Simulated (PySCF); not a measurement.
# GeBrCl (SMILES [Cl][Ge][Br]) at HF/ccECP-aug-cc-pVDZ (core potential)

What is the vertical singlet–triplet gap of GeBrCl at HF/ccECP-aug-cc-pVDZ (core potential)? Input form: a Python script.

The calculation is run with PySCF 2.14.0.

### 1 Starting point

The species is GeBrCl (3 atoms), meant as a singlet with charge 0. SMILES: `[Cl][Ge][Br]`. Geometry: relaxed at PBE0-D4/def2-TZVP.

Bond lengths: Cl1–Ge2 2.181 Å, Ge2–Br3 2.342 Å. Angles: Cl1–Ge2–Br3 100.5°.

### 2 The energy at HF/ccECP-aug-cc-pVDZ (core potential)

Input file job.py:

```python
from pyscf import gto

system = gto.M(
    atom='Cl 0.416900 1.650900 0.399000; Ge -0.850800 0.093400 -0.452200; Br 0.423000 -1.809000 0.040000',
    verbose=3,
    max_memory=1860,
    basis='ccecp-aug-cc-pvdz',
    charge=0,
    ecp={'Cl': 'ccecp', 'Ge': 'ccecp', 'Br': 'ccecp'},
)

mf = system.RHF()
mf.conv_tol = 1e-10
mf.kernel()
if not mf.converged:
    mf = mf.newton().run(mf.mo_coeff, mf.mo_occ)

energy = mf.e_tot
print('E(%s) = %.9f' % ('HF', energy))
```

Command:

```sh
$ OMP_NUM_THREADS=1 python job.py
```

The log of the run:

```text
converged SCF energy = -31.6699104745422
E(HF) = -31.669910475
```

Run time: 2.5 s. Hardware: 1 thread of Intel Xeon Platinum 8259CL at 2.50GHz (Skylake/Cascade Lake), shared host; peak memory 0.14 GiB.

### 3 The triplet at the same level

Input file job.py:

```python
from pyscf import gto, scf

mol = gto.Mole()
mol.atom = 'Cl 0.416900 1.650900 0.399000; Ge -0.850800 0.093400 -0.452200; Br 0.423000 -1.809000 0.040000'
mol.max_memory = 1860
mol.spin = 2
mol.verbose = 4
mol.ecp = {'Cl': 'ccecp', 'Ge': 'ccecp', 'Br': 'ccecp'}
mol.basis = 'ccecp-aug-cc-pvdz'
mol.build()

mf = scf.UHF(mol)
mf.conv_tol = 1e-10
mf.kernel()
if not mf.converged:
    mf = mf.newton().run(mf.mo_coeff, mf.mo_occ)

energy = mf.e_tot
print('Final energy', energy)
```

Command:

```sh
$ OMP_NUM_THREADS=1 python job.py
```

The log of the run:

```text
PySCF version 2.14.0

[INPUT] num. atoms = 3
[INPUT] num. electrons = 18
[INPUT] charge = 0
[INPUT] spin (= nelec alpha-beta = 2S) = 2
[INPUT] symmetry False subgroup None
[INPUT] Mole.unit = angstrom
[INPUT] Symbol           X                Y                Z      unit          X                Y                Z       unit  Magmom
[INPUT]  1 Cl     0.416900000000   1.650900000000   0.399000000000 AA    0.787826821331   3.119748859044   0.754000723701 Bohr   0.0
[INPUT]  2 Ge    -0.850800000000   0.093400000000  -0.452200000000 AA   -1.607778986780   0.176500420034  -0.854534153528 Bohr   0.0
[INPUT]  3 Br     0.423000000000  -1.809000000000   0.040000000000 AA    0.799354150691  -3.418514559338   0.075589044983 Bohr   0.0

nuclear repulsion = 20.5747151880437
number of shells = 24
number of NR pGTOs = 166
number of NR cGTOs = 66
basis = ccecp-aug-cc-pvdz
ecp = {'Cl': 'ccecp', 'Ge': 'ccecp', 'Br': 'ccecp'}

******** <class 'pyscf.scf.uhf.UHF'> ********
method = UHF
initial guess = minao
damping factor = 0
level_shift factor = 0
DIIS = <class 'pyscf.scf.diis.CDIIS'>
diis_start_cycle = 1
diis_space = 8
diis_damp = 0
SCF conv_tol = 1e-10
SCF conv_tol_grad = None
SCF max_cycles = 50
direct_scf = True
direct_scf_tol = 1e-13
number electrons alpha = 10  beta = 8
Set gradient conv threshold to 1e-05
init E= -31.4437456844503
[... the frontier-level lines of each cycle are left out ...]


cycle= 1 E= -31.5339680336074  delta_E= -0.0902  |g|= 0.217  |ddm|= 1.98
cycle= 2 E= -31.5791802562841  delta_E= -0.0452  |g|= 0.108  |ddm|= 0.876
cycle= 3 E= -31.5898244149483  delta_E= -0.0106  |g|= 0.0333  |ddm|= 0.237
cycle= 4 E= -31.5924732721554  delta_E= -0.00265  |g|= 0.00935  |ddm|= 0.219
cycle= 5 E= -31.5927522165478  delta_E= -0.000279  |g|= 0.00427  |ddm|= 0.0619
cycle= 6 E= -31.5928302491654  delta_E= -7.8e-05  |g|= 0.00225  |ddm|= 0.0284
cycle= 7 E= -31.5928545157425  delta_E= -2.43e-05  |g|= 0.00111  |ddm|= 0.0184
cycle= 8 E= -31.5928609078127  delta_E= -6.39e-06  |g|= 0.00037  |ddm|= 0.0124
cycle= 9 E= -31.5928614426757  delta_E= -5.35e-07  |g|= 0.000146  |ddm|= 0.00319
cycle= 10 E= -31.5928615282172  delta_E= -8.55e-08  |g|= 8.27e-05  |ddm|= 0.00111
cycle= 11 E= -31.5928615623814  delta_E= -3.42e-08  |g|= 4.49e-05  |ddm|= 0.000685
cycle= 12 E= -31.5928615743071  delta_E= -1.19e-08  |g|= 1.98e-05  |ddm|= 0.000471
cycle= 13 E= -31.5928615761915  delta_E= -1.88e-09  |g|= 8.48e-06  |ddm|= 0.000213
cycle= 14 E= -31.5928615764185  delta_E= -2.27e-10  |g|= 3.69e-06  |ddm|= 6.56e-05
cycle= 15 E= -31.5928615764644  delta_E= -4.59e-11  |g|= 1.65e-06  |ddm|= 2.54e-05
Extra cycle  E= -31.5928615764716  delta_E= -7.23e-12  |g|= 1.19e-06  |ddm|= 6.38e-06
converged SCF energy = -31.5928615764716  <S^2> = 2.0164882  2S+1 = 3.010972
Final energy -31.59286157647161
```

It took 3.3 s on 1 thread of Intel Xeon Platinum 8259CL at 2.50GHz (Skylake/Cascade Lake), shared host; peak memory 0.12 GiB.

### 4 Summary of results

Level: HF/ccECP-aug-cc-pVDZ (core potential).

| quantity | value |
| --- | --- |
| singlet: total energy | -31.66991 Eh |
| singlet: dipole moment | 2.19 D |
| singlet: HOMO energy | -10.35 eV |
| singlet: LUMO energy | -0.27 eV |
| singlet: HOMO–LUMO gap | 10.08 eV |
| triplet: total energy | -31.59286 Eh |
| triplet: dipole moment | 2.12 D |
| triplet: HOMO energy (highest over α and β) | -8.38 eV |
| triplet: LUMO energy (lowest over α and β) | -2.13 eV |
| triplet: ⟨S²⟩ | 2.016 |
| vertical energy of the triplet above the singlet | 2.097 eV |

In words: At this shape the triplet lies 2.10 eV (202 kJ/mol) above the singlet. Mulliken charges (triplet) run from -0.36 on Cl1 to +0.51 on Ge2; in a basis this large or diffuse they mean little.
